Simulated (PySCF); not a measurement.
# PmH₂O₂+: ligand-field states, part 2 of 2

PySCF 2.14.0. Atoms count from 0. Earlier steps stand in the parts before.

## (5) Ligand-field states: state-averaged CASSCF (bond angle at 150°)

Job settings and geometry (Å):

```
{"job": {"kind": "lf", "basis": {"metal": "x2c-TZVPall", "ligand": "x2c-SVPall"}, "nevpt": false, "reuse": true}, "charge": 1, "metal": "Pm", "open_shell": "f4"}
Pm     0.000000     0.000000     0.000000
O      0.543520     0.000000     2.028444
H      0.683282     0.800000     2.550044
O      0.543520     0.000000    -2.028444
H      0.683282     0.800000    -2.550044
```

Method: state-averaged CASSCF of the metal f shell, state-interaction spin-orbit coupling.

What it wrote:

```text
basis functions 142, electrons 78, active (4e, 7o)
start from the orbitals of the previous structure
stage 1: DIIS on the effective Fock matrix, level shift 0.30
cycle   1  E = -10166.4760855628  dE = -1.017e+04  max|g| = 2.862e+01
cycle   2  E = -10167.1935814042  dE = -7.175e-01  max|g| = 3.244e-01
cycle   3  E = -10167.0884772258  dE =  1.051e-01  max|g| = 5.202e-01
cycle   4  E = -10167.1801369131  dE = -9.166e-02  max|g| = 2.604e-01
cycle   5  E = -10167.1946491337  dE = -1.451e-02  max|g| = 2.362e-01
cycle   6  E = -10167.1334569730  dE =  6.119e-02  max|g| = 3.751e-01
cycle   7  E = -10167.0697123792  dE =  6.374e-02  max|g| = 4.825e-01
cycle   8  E = -10166.9986154715  dE =  7.110e-02  max|g| = 4.630e-01
cycle   9  E = -10166.7351961694  dE =  2.634e-01  max|g| = 7.896e-01
cycle  10  E = -10165.9276908202  dE =  8.075e-01  max|g| = 1.543e+00
cycle  11  E = -10163.6794446196  dE =  2.248e+00  max|g| = 2.847e+00
cycle  12  E = -10162.2573666422  dE =  1.422e+00  max|g| = 3.257e+00
cycle  13  E = -10160.6928989153  dE =  1.564e+00  max|g| = 4.136e+00
cycle  14  E = -10158.4285420889  dE =  2.264e+00  max|g| = 4.638e+00
cycle  15  E = -10154.1662294263  dE =  4.262e+00  max|g| = 4.423e+00
stage 2: quasi-Newton rotations from the point of smallest gradient
cycle  17  E = -10167.2532747677  dE = -5.863e-02  max|g| = 4.699e-02
cycle  18  E = -10167.2562317517  dE = -2.957e-03  max|g| = 5.827e-02
cycle  19  E = -10167.2589607393  dE = -2.729e-03  max|g| = 3.967e-03
cycle  20  E = -10167.2590087033  dE = -4.796e-05  max|g| = 1.882e-03
cycle  21  E = -10167.2590159125  dE = -7.209e-06  max|g| = 9.479e-04
cycle  22  E = -10167.2590168654  dE = -9.529e-07  max|g| = 1.279e-04
cycle  23  E = -10167.2590169386  dE = -7.319e-08  max|g| = 4.267e-05
cycle  24  E = -10167.2590169445  dE = -5.843e-09  max|g| = 1.640e-05
cycle  25  E = -10167.2590169453  dE = -8.240e-10  max|g| = 7.193e-06
converged average energy = -10167.2590169453

 mult deg   label        CASSCF/cm-1   NEVPT2/cm-1
   5   1   5A'                 0.0
   5   1   5A''               49.1
   5   1   5A''              291.4
   5   1   5A'               368.2
   5   1   5A'               372.5
   5   1   5A''              408.2
   5   1   5A''              412.6
   5   1   5A'               631.8
   5   1   5A'               648.8
   5   1   5A''              742.6
   5   1   5A''              750.5
   5   1   5A'              2098.7
   5   1   5A'              2098.8
   5   1   5A''            14151.4
   5   1   5A''            14151.7
   5   1   5A'             14695.6
   5   1   5A'             14721.1
   5   1   5A'             15243.6
   5   1   5A''            15523.9
   5   1   5A''            15946.5
   5   1   5A'             16714.7
   3   2   3K              17811.3
   3   1   3A'             17873.3
   3   1   3A'             17873.3
   3   1   3A''            17977.8
   3   1   3A''            17977.8
   3   1   3A'             18188.8
   3   1   3A'             18189.5
   3   2   3K              18266.4
   3   1   3A''            18295.7
   3   1   3A''            18378.7
   3   1   3A''            18388.4
   3   2   3K              18391.9
   3   1   3A''            22453.6
   3   1   3A''            22459.5
   3   1   3A'             22477.3
   3   1   3A''            22504.8
   3   1   3A'             22536.6
   3   1   3A''            22545.7
   3   1   3A'             22549.5
   3   1   3A'             22893.3
   3   1   3A'             22895.7
   5   1   5A'             23304.7
   3   1   3A'             23459.5
   3   1   3A'             23459.5
   5   1   5A'             23496.4
   5   1   5A'             23502.3
   5   1   5A''            23537.6
   5   1   5A''            23959.5
   3   1   3A'             23963.8
   3   1   3A''            24153.4
   3   1   3A''            24185.0
   3   1   3A''            24185.7
   3   1   3A''            24292.8
   3   1   3A'             24389.3
   3   1   3A'             24413.6
   3   1   3A''            24509.0
   3   1   3A''            24511.2
   3   1   3A''            24687.3
   3   1   3A''            24690.1

spin-orbit levels / cm-1
      0.00  x1  5A' 0.35 5A'' 0.29 5A'' 0.18
     67.79  x1  5A'' 0.36 5A' 0.29 5A' 0.06
    203.23  x1  5A'' 0.33 5A' 0.13 5A' 0.13
    315.57  x1  5A'' 0.24 5A'' 0.23 5A' 0.14
    321.58  x1  5A'' 0.22 5A'' 0.21 5A' 0.13
    335.48  x1  5A' 0.18 5A' 0.18 5A'' 0.15
    348.66  x1  5A' 0.19 5A'' 0.16 5A' 0.16
    995.91  x1  5A'' 0.21 5A'' 0.21 5A' 0.15
    996.51  x1  5A'' 0.24 5A'' 0.22 5A' 0.15
   1672.42  x1  5A'' 0.21 5A' 0.18 5A' 0.17
   1676.42  x1  5A'' 0.18 5A' 0.18 5A' 0.16
   1698.63  x1  5A' 0.22 5A'' 0.19 5A'' 0.15
   1722.36  x1  5A' 0.22 5A'' 0.17 5A'' 0.16
   1744.84  x1  5A'' 0.22 5A' 0.19 5A' 0.17
   1867.78  x1  5A'' 0.22 5A'' 0.14 5A'' 0.13
   1871.70  x1  5A'' 0.22 5A'' 0.12 5A'' 0.12
   2411.00  x2  5A'' 0.25 5A'' 0.24 5A' 0.10
   2535.00  x1  5A' 0.26 5A' 0.25 5A'' 0.13
   2535.36  x1  5A' 0.26 5A' 0.25 5A'' 0.14
   3367.38  x1  5A' 0.41 5A' 0.17 5A' 0.11
   3370.99  x1  5A' 0.35 5A' 0.17 5A' 0.14
   3374.87  x1  5A'' 0.41 5A'' 0.16 5A'' 0.12
   3391.54  x1  5A'' 0.41 5A'' 0.12 5A'' 0.08
   3443.01  x1  5A' 0.26 5A' 0.23 5A' 0.23
   3447.56  x1  5A'' 0.36 5A' 0.14 5A' 0.10
   3465.95  x1  5A'' 0.30 5A'' 0.16 5A'' 0.11
   3769.42  x1  5A'' 0.16 5A'' 0.15 5A' 0.11
   3769.72  x1  5A'' 0.18 5A'' 0.15 5A'' 0.11
   4112.46  x2  5A'' 0.28 5A'' 0.27 5A' 0.11
   4240.83  x1  5A' 0.26 5A' 0.23 5A' 0.14
```

It took 13 s on 1 thread of Arm Neoverse V2, shared host; peak memory 0.42 GiB.

Warnings kept with the result: spin Hamiltonian not valid, low-lying orbital states.

Key values:

```csv
quantity,value
spin-orbit constant ζ,1061 cm⁻¹
```

Powder susceptibility:

```csv
T (K),χT (cm³ K/mol),μ(eff)
2,0.020,0.40
20,0.202,1.27
100,0.601,2.19
300,0.867,2.63
```

## (6) Ligand-field states: state-averaged CASSCF (bond angle at 135°)

Job settings and geometry (Å):

```
{"job": {"kind": "lf", "basis": {"metal": "x2c-TZVPall", "ligand": "x2c-SVPall"}, "nevpt": false, "reuse": true}, "charge": 1, "metal": "Pm", "open_shell": "f4"}
Pm     0.000000     0.000000     0.000000
O      0.803635     0.000000     1.940147
H      1.010284     0.800000     2.439042
O      0.803635     0.000000    -1.940147
H      1.010284     0.800000    -2.439042
```

With the program's defaults for keys left out, this is: state-averaged CASSCF of the metal f shell, state-interaction spin-orbit coupling.

What it wrote:

```text
basis functions 142, electrons 78, active (4e, 7o)
start from the orbitals of the previous structure
stage 1: DIIS on the effective Fock matrix, level shift 0.30
cycle   1  E = -10165.6792207964  dE = -1.017e+04  max|g| = 4.235e+01
cycle   2  E = -10167.1202128681  dE = -1.441e+00  max|g| = 4.467e-01
cycle   3  E = -10166.7690758791  dE =  3.511e-01  max|g| = 9.846e-01
cycle   4  E = -10166.7693783435  dE = -3.025e-04  max|g| = 1.091e+00
cycle   5  E = -10167.0959151284  dE = -3.265e-01  max|g| = 5.470e-01
cycle   6  E = -10167.1980481244  dE = -1.021e-01  max|g| = 2.128e-01
cycle   7  E = -10167.1602292953  dE =  3.782e-02  max|g| = 3.723e-01
cycle   8  E = -10167.1690745112  dE = -8.845e-03  max|g| = 2.830e-01
cycle   9  E = -10167.2317074161  dE = -6.263e-02  max|g| = 1.737e-01
cycle  10  E = -10167.1542543397  dE =  7.745e-02  max|g| = 3.748e-01
cycle  11  E = -10166.7499736608  dE =  4.043e-01  max|g| = 1.104e+00
cycle  12  E = -10166.0497346404  dE =  7.002e-01  max|g| = 1.839e+00
cycle  13  E = -10164.5664568923  dE =  1.483e+00  max|g| = 2.715e+00
cycle  14  E = -10161.9800188560  dE =  2.586e+00  max|g| = 3.335e+00
cycle  15  E = -10158.4926547006  dE =  3.487e+00  max|g| = 5.011e+00
stage 2: quasi-Newton rotations from the point of smallest gradient
cycle  17  E = -10167.2627973957  dE = -3.109e-02  max|g| = 5.722e-02
cycle  18  E = -10167.2653345616  dE = -2.537e-03  max|g| = 1.575e-02
cycle  19  E = -10167.2655225449  dE = -1.880e-04  max|g| = 4.387e-03
cycle  20  E = -10167.2655523651  dE = -2.982e-05  max|g| = 1.324e-03
cycle  21  E = -10167.2655547476  dE = -2.383e-06  max|g| = 3.589e-04
cycle  22  E = -10167.2655551111  dE = -3.635e-07  max|g| = 1.435e-04
cycle  23  E = -10167.2655551586  dE = -4.746e-08  max|g| = 5.484e-05
cycle  24  E = -10167.2655551637  dE = -5.153e-09  max|g| = 1.217e-05
cycle  25  E = -10167.2655551644  dE = -6.894e-10  max|g| = 9.545e-06
converged average energy = -10167.2655551644

 mult deg   label        CASSCF/cm-1   NEVPT2/cm-1
   5   1   5A''                0.0
   5   1   5A'                12.3
   5   1   5A'               220.8
   5   1   5A'               229.3
   5   1   5A''              237.7
   5   1   5A''              428.6
   5   1   5A'               451.3
   5   1   5A''              470.7
   5   1   5A'               488.5
   5   1   5A''              541.0
   5   1   5A''              542.9
   5   1   5A'              1596.4
   5   1   5A'              1596.5
   5   1   5A''            14269.2
   5   1   5A''            14270.3
   5   1   5A'             14691.3
   5   1   5A'             14747.9
   5   1   5A'             15156.4
   5   1   5A''            15292.4
   5   1   5A''            15831.8
   5   1   5A'             16169.2
   3   1   3A''            17693.9
   3   1   3A''            17693.9
   3   1   3A'             17830.2
   3   1   3A'             17830.2
   3   1   3A''            17921.4
   3   1   3A''            17921.6
   3   1   3A'             18026.2
   3   1   3A'             18029.6
   3   1   3A''            18114.2
   3   1   3A''            18133.0
   3   1   3A'             18160.8
   3   1   3A''            18217.6
   3   1   3A'             18221.0
   3   2   3K              18238.5
   3   1   3A''            22403.2
   3   1   3A'             22406.8
   3   1   3A''            22447.5
   3   1   3A'             22455.7
   3   1   3A'             22481.1
   3   1   3A''            22501.6
   3   1   3A''            22516.2
   3   1   3A'             22926.4
   3   1   3A'             22934.6
   5   1   5A'             23279.2
   5   1   5A''            23367.6
   5   1   5A'             23384.3
   5   1   5A'             23443.8
   3   1   3A'             23676.0
   3   1   3A'             23676.0
   5   1   5A''            23872.3
   3   1   3A''            24013.7
   3   1   3A''            24014.8
   3   1   3A'             24065.9
   3   1   3A''            24123.7
   3   1   3A''            24290.3
   5   1   5A'             24308.2
   3   1   3A'             24328.2
   5   1   5A'             24356.0
   3   1   3A'             24388.0

spin-orbit levels / cm-1
      0.00  x1  5A' 0.32 5A'' 0.29 5A'' 0.14
     15.88  x1  5A'' 0.34 5A' 0.32 5A' 0.07
    157.94  x1  5A'' 0.33 5A' 0.22 5A' 0.10
    194.25  x1  5A' 0.17 5A' 0.16 5A'' 0.15
    226.51  x1  5A' 0.18 5A' 0.15 5A'' 0.14
    314.66  x1  5A'' 0.16 5A'' 0.15 5A' 0.14
    317.09  x1  5A'' 0.15 5A' 0.14 5A'' 0.14
    875.36  x1  5A'' 0.20 5A' 0.15 5A' 0.15
    878.04  x1  5A'' 0.18 5A' 0.15 5A' 0.15
   1607.82  x1  5A'' 0.21 5A' 0.20 5A'' 0.15
   1622.42  x1  5A'' 0.26 5A' 0.20 5A' 0.17
   1634.15  x1  5A' 0.26 5A'' 0.19 5A'' 0.17
   1651.72  x1  5A' 0.19 5A' 0.15 5A' 0.13
   1682.56  x1  5A' 0.17 5A'' 0.16 5A' 0.15
   1808.99  x1  5A'' 0.20 5A'' 0.18 5A'' 0.13
   1813.67  x1  5A'' 0.20 5A'' 0.19 5A'' 0.12
   2221.88  x1  5A' 0.24 5A' 0.23 5A' 0.15
   2223.30  x1  5A' 0.24 5A' 0.23 5A' 0.14
   2317.18  x1  5A'' 0.27 5A' 0.18 5A'' 0.15
   2317.21  x1  5A'' 0.31 5A' 0.18 5A'' 0.14
   3295.97  x1  5A'' 0.39 5A'' 0.23 5A'' 0.12
   3304.61  x1  5A' 0.45 5A' 0.15 5A' 0.14
   3317.81  x1  5A' 0.31 5A' 0.20 5A'' 0.11
   3320.57  x1  5A'' 0.41 5A'' 0.19 5A'' 0.13
   3351.38  x1  5A' 0.22 5A' 0.19 5A' 0.18
   3415.29  x1  5A'' 0.25 5A' 0.17 5A' 0.15
   3426.20  x1  5A'' 0.20 5A' 0.15 5A'' 0.13
   3633.68  x1  5A'' 0.22 5A'' 0.13 5A'' 0.10
   3634.65  x1  5A'' 0.22 5A'' 0.11 5A'' 0.10
   3933.71  x1  5A' 0.28 5A' 0.19 5A' 0.12
```

It took 13 s on 1 thread of Arm Neoverse V2, shared host; peak memory 0.42 GiB.

Warnings kept with the result: spin Hamiltonian not valid, low-lying orbital states.

In short:

```csv
quantity,value
spin-orbit constant ζ,1060 cm⁻¹
```

Powder susceptibility:

```csv
T (K),χT (cm³ K/mol),μ(eff)
2,0.080,0.80
20,0.447,1.89
100,0.711,2.38
300,0.907,2.69
```

## (7) Ligand-field states: state-averaged CASSCF (bond angle at 120°)

Job settings and geometry (Å):

```
{"job": {"kind": "lf", "basis": {"metal": "x2c-TZVPall", "ligand": "x2c-SVPall"}, "nevpt": false, "reuse": true}, "charge": 1, "metal": "Pm", "open_shell": "f4"}
Pm     0.000000     0.000000     0.000000
O      1.050000     0.000000     1.818653
H      1.320000     0.800000     2.286307
O      1.050000     0.000000    -1.818653
H      1.320000     0.800000    -2.286307
```

With the program's defaults for keys left out, this is: state-averaged CASSCF of the metal f shell, state-interaction spin-orbit coupling.

What it wrote:

```text
basis functions 142, electrons 78, active (4e, 7o)
start from the orbitals of the previous structure
stage 1: DIIS on the effective Fock matrix, level shift 0.30
cycle   1  E = -10165.6632935698  dE = -1.017e+04  max|g| = 4.173e+01
cycle   2  E = -10167.1231321335  dE = -1.460e+00  max|g| = 4.169e-01
cycle   3  E = -10166.8187538670  dE =  3.044e-01  max|g| = 9.467e-01
cycle   4  E = -10166.8812955086  dE = -6.254e-02  max|g| = 9.284e-01
cycle   5  E = -10167.1964585068  dE = -3.152e-01  max|g| = 2.808e-01
cycle   6  E = -10167.0818992621  dE =  1.146e-01  max|g| = 4.838e-01
cycle   7  E = -10166.9107732126  dE =  1.711e-01  max|g| = 8.025e-01
cycle   8  E = -10166.7479413736  dE =  1.628e-01  max|g| = 1.005e+00
cycle   9  E = -10166.6387629296  dE =  1.092e-01  max|g| = 1.100e+00
cycle  10  E = -10166.3623510370  dE =  2.764e-01  max|g| = 1.320e+00
cycle  11  E = -10166.1368936907  dE =  2.255e-01  max|g| = 1.412e+00
cycle  12  E = -10166.3147269098  dE = -1.778e-01  max|g| = 1.467e+00
cycle  13  E = -10166.0735442853  dE =  2.412e-01  max|g| = 1.759e+00
cycle  14  E = -10165.2887104184  dE =  7.848e-01  max|g| = 2.131e+00
cycle  15  E = -10164.5167052336  dE =  7.720e-01  max|g| = 1.657e+00
stage 2: quasi-Newton rotations from the point of smallest gradient
cycle  17  E = -10167.2614867216  dE = -6.503e-02  max|g| = 5.139e-02
cycle  18  E = -10167.2667794977  dE = -5.293e-03  max|g| = 4.430e-02
cycle  19  E = -10167.2689722458  dE = -2.193e-03  max|g| = 1.531e-02
cycle  20  E = -10167.2690824837  dE = -1.102e-04  max|g| = 2.065e-03
cycle  21  E = -10167.2690944601  dE = -1.198e-05  max|g| = 1.054e-03
cycle  22  E = -10167.2690962675  dE = -1.807e-06  max|g| = 3.483e-04
cycle  23  E = -10167.2690964248  dE = -1.573e-07  max|g| = 1.307e-04
cycle  24  E = -10167.2690964562  dE = -3.134e-08  max|g| = 3.610e-05
cycle  25  E = -10167.2690964588  dE = -2.630e-09  max|g| = 1.805e-05
cycle  26  E = -10167.2690964591  dE = -2.674e-10  max|g| = 5.360e-06
converged average energy = -10167.2690964591

 mult deg   label        CASSCF/cm-1   NEVPT2/cm-1
   5   1   5A''                0.0
   5   1   5A'                 0.7
   5   1   5A'               149.3
   5   1   5A''              170.0
   5   1   5A'               187.0
   5   1   5A''              262.3
   5   1   5A'               301.9
   5   1   5A''              364.2
   5   1   5A'               366.1
   5   1   5A''              598.2
   5   1   5A''              601.0
   5   1   5A'              1184.9
   5   1   5A'              1185.6
   5   1   5A''            14421.2
   5   1   5A''            14423.7
   5   1   5A'             14732.7
   5   1   5A'             14825.7
   5   2   5F              15087.8
   5   1   5A'             15711.9
   5   1   5A''            15721.2
   3   1   3A''            17638.3
   3   1   3A''            17638.3
   3   1   3A'             17804.5
   3   1   3A'             17804.6
   3   1   3A''            17859.3
   3   1   3A''            17861.2
   3   1   3A'             17902.4
   3   1   3A'             17912.7
   3   1   3A''            17979.9
   3   1   3A''            18007.1
   3   1   3A'             18043.9
   3   2   3K              18102.5
   3   2   3K              18130.2
   3   1   3A''            22354.8
   3   1   3A'             22356.8
   3   2   3H              22424.9
   3   1   3A'             22461.3
   3   1   3A''            22533.3
   3   1   3A''            22555.2
   3   1   3A'             22965.6
   3   1   3A'             22986.5
   5   1   5A'             23202.8
   5   1   5A''            23260.7
   5   1   5A'             23305.9
   5   1   5A'             23510.6
   5   1   5A''            23722.9
   3   1   3A''            23737.8
   3   1   3A''            23741.6
   3   1   3A'             23940.4
   3   1   3A'             23940.6
   5   1   5A'             23971.8
   5   1   5A''            24010.4
   5   1   5A'             24056.8
   3   1   3A''            24139.5
   5   1   5A''            24153.2
   3   1   3A'             24174.8
   3   1   3A'             24282.9
   3   1   3A''            24313.8
   3   1   3A'             24390.2
   3   1   3A''            24474.8

spin-orbit levels / cm-1
      0.00  x1  5A'' 0.33 5A' 0.32 5A'' 0.08
     15.00  x1  5A'' 0.31 5A' 0.28 5A'' 0.10
    104.44  x1  5A'' 0.24 5A' 0.19 5A'' 0.16
    135.78  x1  5A'' 0.27 5A' 0.22 5A'' 0.11
    157.27  x1  5A'' 0.19 5A' 0.19 5A' 0.17
    310.29  x1  5A' 0.18 5A'' 0.17 5A'' 0.15
    315.61  x1  5A'' 0.18 5A'' 0.16 5A' 0.13
    725.26  x1  5A' 0.20 5A' 0.19 5A'' 0.17
    734.29  x1  5A' 0.20 5A' 0.19 5A'' 0.18
   1567.06  x1  5A'' 0.23 5A' 0.19 5A'' 0.17
   1571.96  x1  5A'' 0.28 5A' 0.22 5A' 0.20
   1594.43  x1  5A'' 0.21 5A' 0.18 5A'' 0.15
   1642.72  x1  5A' 0.22 5A'' 0.13 5A' 0.13
   1682.52  x1  5A' 0.18 5A' 0.17 5A'' 0.16
   1791.02  x1  5A'' 0.19 5A'' 0.15 5A'' 0.14
   1802.22  x1  5A'' 0.23 5A'' 0.20 5A' 0.11
   2006.78  x1  5A' 0.21 5A' 0.19 5A' 0.12
   2010.04  x1  5A' 0.21 5A' 0.20 5A'' 0.13
   2189.71  x1  5A'' 0.33 5A' 0.23 5A' 0.14
   2189.83  x1  5A'' 0.33 5A' 0.23 5A' 0.13
   3253.94  x1  5A'' 0.44 5A'' 0.16 5A'' 0.13
   3258.00  x1  5A' 0.47 5A' 0.19 5A' 0.12
   3278.58  x1  5A'' 0.33 5A'' 0.18 5A'' 0.17
   3294.23  x1  5A' 0.26 5A' 0.14 5A'' 0.11
   3328.94  x1  5A' 0.31 5A' 0.18 5A' 0.10
   3409.39  x1  5A'' 0.20 5A' 0.13 5A'' 0.12
   3422.88  x1  5A'' 0.16 5A'' 0.14 5A'' 0.13
   3560.68  x1  5A'' 0.22 5A'' 0.12 5A'' 0.10
   3564.49  x1  5A'' 0.23 5A' 0.12 5A'' 0.10
   3713.94  x1  5A' 0.29 5A' 0.14 5A' 0.12
```

Wall time 13 s (1 thread of Arm Neoverse V2, shared host); peak memory 0.42 GiB.

Warnings kept with the result: spin Hamiltonian not valid, low-lying orbital states.

In short:

```csv
quantity,value
spin-orbit constant ζ,1059 cm⁻¹
```

Powder susceptibility:

```csv
T (K),χT (cm³ K/mol),μ(eff)
2,0.105,0.92
20,0.550,2.10
100,0.778,2.50
300,0.926,2.72
```

## (8) The runs side by side

From the CASSCF states (cm⁻¹; the spread is that of the fitted one-electron ligand-field levels):

```csv
step,setting,ground state,next state,orbital spread,ζ,"μ(eff), 300 K"
2,as given,5Ag,5Bg at 182,5927,1062,2.48
3,bond angle at 170,5A',5A'' at 153,5659,1061,2.54
4,bond angle at 160,5A',5A'' at 106,5264,1061,2.58
5,bond angle at 150,5A',5A'' at 49,4695,1061,2.63
6,bond angle at 135,5A'',5A' at 12,3709,1060,2.69
7,bond angle at 120,5A'',5A' at 1,2777,1059,2.72
```

## (9) Summary of results

This closing draws on all 2 parts.

```
                                                         quantity       value
            spin-orbit constant ζ (step 2, state-averaged CASSCF)   1062 cm⁻¹
ground multiplicity, μ(eff) at 300 K (step 2, 2 donors at 2.10 Å)  5, 2.48 μB
ground multiplicity, μ(eff) at 300 K (step 3, 2 donors at 2.10 Å)  5, 2.54 μB
ground multiplicity, μ(eff) at 300 K (step 4, 2 donors at 2.10 Å)  5, 2.58 μB
ground multiplicity, μ(eff) at 300 K (step 5, 2 donors at 2.10 Å)  5, 2.63 μB
ground multiplicity, μ(eff) at 300 K (step 6, 2 donors at 2.10 Å)  5, 2.69 μB
ground multiplicity, μ(eff) at 300 K (step 7, 2 donors at 2.10 Å)  5, 2.72 μB
```

What this shows: In step 2, χT goes from 0.01 at 2 K to 0.77 cm³ K/mol at 300 K, as higher levels fill or mix in. The spread of the ligand-field levels runs from 2777 cm⁻¹ (bond angle at 120) to 5927 cm⁻¹ (as given); μ(eff) at 300 K: 2.48 to 2.72 μB.
